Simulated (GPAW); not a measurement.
# PtSe (Fm-3m) in GPAW: settings compared, part 2 of 2

GPAW 26.7.0. The steps go on from the part before.

**4. Relaxation of cell and atoms, BLYP+D3(BJ)+ATM**

The input, run.py:

```python
from ase.calculators.mixing import SumCalculator
from ase.filters import FrechetCellFilter
from ase.io import read, write
from ase.optimize import BFGS
from dftd3.ase import DFTD3
from gpaw import GPAW, PW, setup_paths

setup_paths.insert(0, '.')

atoms = read('PtSe.xyz')

calc = GPAW(mode=PW(600),
            xc='BLYP',
            kpts={'size': (8, 8, 8), 'gamma': True},
            occupations={'name': 'fermi-dirac', 'width': 0.05},
            nbands=22,
            convergence={'density': 1e-05, 'forces': 0.0001},
            eigensolver='davidson',
            maxiter=150,
            txt='gpaw.txt')
atoms.calc = SumCalculator([calc, DFTD3(damping='d3bj', params_tweaks=dict(method='blyp', atm=True))])
opt = BFGS(FrechetCellFilter(atoms), trajectory='relax.traj', logfile='-')
done = opt.run(fmax=0.02, steps=60)
calc.write('gs.gpw')
write('result.traj', atoms)
print('Converged:', done)
print('Cell:', atoms.cell.cellpar().round(4))
print('Volume:', round(atoms.get_volume(), 4))
print(atoms.get_scaled_positions().round(5))
```

The input, PtSe.xyz:

```xyz
2
Lattice="0.0000000000 2.7984111300 2.7984111300 2.7984111300 0.0000000000 2.7984111300 2.7984111300 2.7984111300 0.0000000000" Properties=species:S:1:pos:R:3 pbc="T T T"
Pt     2.7984111300      2.7984111300      2.7984111300
Se     0.0000000000      0.0000000000      0.0000000000
```

Potentials or basis: PAW data sets generated in the run's folder for this functional, pw.

On the command line:

```console
$ gpaw-setup -f BLYP Pt Se
$ OMP_NUM_THREADS=1 python run.py
```

gpaw.txt:

```text
__  _  _
 | _ |_)|_||  |
 |__||  | ||/\| - 26.7.0

Input parameters:
  mode=PW(ecut=600.0),
  convergence={'density': 1e-05, 'forces': 0.0001},
  eigensolver=Davidson(niter=2),
  kpts=MonkhorstPack(size=(8, 8, 8), gamma=True),
  maxiter=150,
  nbands=22,
  occupations=Occupations(name='fermi-dirac', width=0.05),
  xc=XC(name='BLYP')

Diagonalizing LCAO Hamiltonian
Converting LCAO to pw mode

                Pt

       Se

Atoms  # Å, Bohr magnetons
|   | symbol |        x |        y |        z |    initial magnetic moments |
|---|--------|----------|----------|----------|-----------------------------|
| 0 |     Pt | 2.798411 | 2.798411 | 2.798411 | ( 0.0000,  0.0000,  0.0000) |
| 1 |     Se | 0.000000 | 0.000000 | 0.000000 | ( 0.0000,  0.0000,  0.0000) |

Unit cell  # Å
| periodic |        x |        y |        z |  lengths |    angles |
|----------|----------|----------|----------|----------|-----------|
|      yes | 0.000000 | 2.798411 | 2.798411 | 3.957551 | 60.000000 |
|      yes | 2.798411 | 0.000000 | 2.798411 | 3.957551 | 60.000000 |
|      yes | 2.798411 | 2.798411 | 0.000000 | 3.957551 | 60.000000 |

Number of symmetries: 48
Symmetry operations  # r_c * U_cc + t_c -> r_c
|    | kind |            matrix            |
|----|------|------------------------------|
|  0 |  σ   |  1, 0, 0,  1, 0,-1,  1,-1, 0 |
|  1 |  C2  |  1, 0, 0,  1,-1, 0,  1, 0,-1 |
|  2 |  E   |  1, 0, 0,  0, 1, 0,  0, 0, 1 |
|  3 |  σ   |  1, 0, 0,  0, 0, 1,  0, 1, 0 |
|  4 |  C4  |  1, 0,-1,  1, 0, 0,  1,-1, 0 |
|  5 |  S6  |  1, 0,-1,  1,-1, 0,  1, 0, 0 |
|  6 |  σ   |  1, 0,-1,  0, 1,-1,  0, 0,-1 |
|  7 |  C3  |  1, 0,-1,  0, 0,-1,  0, 1,-1 |
|  8 |  S6  |  1,-1, 0,  1, 0, 0,  1, 0,-1 |
[... 173 lines left out ...]
SCF iterations
[... 561 lines left out ...]
|iter:   4| |   -8.133481 | -2.41 | -1.60 |      |
|iter:   5| |   -8.154103 | -2.62 | -1.94 |      |
|iter:   6| |   -8.157641 | -3.22 | -2.31 |      |
|iter:   7| |   -8.157586c| -4.81 | -3.09 |      |
|iter:   8| |   -8.157585c| -5.72 | -3.48 |      |
|iter:   9| |   -8.157585c| -7.14 | -4.47 |      |
|iter:  10| |   -8.157585c| -8.29c| -5.13c|      |
|iter:  11| |   -8.157585c| -9.54c| -5.69c|-23.27c|

Converged in 11 steps
Energy contributions relative to reference atoms: (reference = -566517.610555)

Energy contributions:
  Kinetic:          21.773231
  Coulomb:         -19.480086
  Zero:             -0.621085
  External:          0.000000
  Xc:               -9.827039
  Entropy:          -0.005210
  Spinorbit:         0.000000
  ----------------------------
  Free energy:      -8.160190
  Extrapolated:     -8.157585
[... 31 lines left out ...]
Stress tensor  # eV/Ang^3
|         x |         y |         z |
|-----------|-----------|-----------|
| -0.118459 | -0.000000 | -0.000000 |
| -0.000000 | -0.118459 | -0.000000 |
| -0.000000 | -0.000000 | -0.118459 |

Forces  # eV/Ang
|       x |       y |       z |
|---------|---------|---------|
| 0.00000 | 0.00000 | 0.00000 |  # Pt   0
| 0.00000 | 0.00000 | 0.00000 |  # Se   1

Interpolating wave functions to new cell

               Pt
[... 262 lines left out ...]
Stress tensor  # eV/Ang^3
|         x |         y |         z |
|-----------|-----------|-----------|
| -0.053899 | -0.000000 | -0.000000 |
| -0.000000 | -0.053899 | -0.000000 |
| -0.000000 | -0.000000 | -0.053899 |

Forces  # eV/Ang
|       x |       y |        z |
|---------|---------|----------|
| 0.00000 | 0.00000 | -0.00000 |  # Pt   0
| 0.00000 | 0.00000 | -0.00000 |  # Se   1

Interpolating wave functions to new cell

               Pt
[... 261 lines left out ...]
Stress tensor  # eV/Ang^3
|         x |         y |         z |
|-----------|-----------|-----------|
| -0.063445 | -0.000000 | -0.000000 |
| -0.000000 | -0.063445 | -0.000000 |
| -0.000000 | -0.000000 | -0.063445 |

Forces  # eV/Ang
|       x |        y |       z |
|---------|----------|---------|
| 0.00000 |  0.00000 | 0.00000 |  # Pt   0
| 0.00000 | -0.00000 | 0.00000 |  # Se   1

# Writing to gs.gpw (mode='')
```

stdout:

```text
Step          Energy          fmax
BFGS:    0      -10.357937        2.098671
BFGS:    1      -10.528928        1.689224
BFGS:    2      -10.732431        0.834567
BFGS:    3      -10.772440        0.167107
BFGS:    4      -10.774259        0.012557
Converged: True
Cell: [ 3.7278  3.7278  3.7278 60.     60.     60.    ]
Volume: 36.6317
[[0.5 0.5 0.5]
 [0.  0.  0. ]]
```

Results:

| Item | Value |
| --- | --- |
| Free energy | -10.7772 eV |
| Relaxed volume | 18.32 Å³/atom |
| Relaxed cell | a = 3.728 Å, b = 3.728 Å, c = 3.728 Å, α = 60.00°, β = 60.00°, γ = 60.00° |
| Space group after relaxing (to 0.05 Å) | Fm-3m (No. 225) |
| Energy gained by relaxing | 208.2 meV/atom |
| Ionic steps | 5 |
| Pressure after relaxing | -0.1 GPa |
| Band gap on the k mesh | none (metal or under the smearing width) |
| Dispersion energy per atom | -1.226 eV |

The path:
```csv
step,energy change (eV),largest force (eV/Å),pressure (GPa),volume (Å³)
1,0.0000,0.0000,-15.34,43.83
2,-0.1710,0.0000,-12.92,41.90
3,-0.3745,0.0000,7.68,34.81
4,-0.4145,0.0000,-1.45,37.01
5,-0.4163,0.0000,-0.11,36.63
```

Final structure:
```
CELL_PARAMETERS angstrom
0.00000 2.63598 2.63598
2.63598 0.00000 2.63598
2.63598 2.63598 0.00000
ATOMIC_POSITIONS crystal
Pt 0.50000 0.50000 0.50000
Se 0.00000 0.00000 0.00000
```

Caveat: the real-space grid changes only in steps as the cell moves; the volume moved by over 15 % at a fixed basis, so the end points are rough; pairwise dispersion overbinds metals, which lowers pressure and volume. The run has no spin-orbit coupling, so splittings on Pt are missing.

**5. Summary**

```tsv
level	gap on the mesh (eV)	pressure (GPa)	relaxed volume (Å³/atom)
BLYP+D3M(BJ)	none	-0.1	18.19
BLYP+D3(op)	none	-0.1	18.64
BLYP+D3(BJ)+ATM	none	-0.1	18.32
```

Alike in all rows: task relaxation of cell and atoms; potentials or basis PAW data sets generated in the run's folder for this functional, pw; no spin polarisation; cell relaxed; k mesh 8 × 8 × 8; cutoff (eV) 600; smearing fermi-dirac 0.05 eV.

Caveats: the real-space grid changes only in steps as the cell moves; pairwise dispersion overbinds metals, which lowers pressure and volume; the volume moved by over 15 % at a fixed basis, so the end points are rough (some runs).

Total energies depend on the potentials used, so only differences within one code and one set of settings carry meaning.
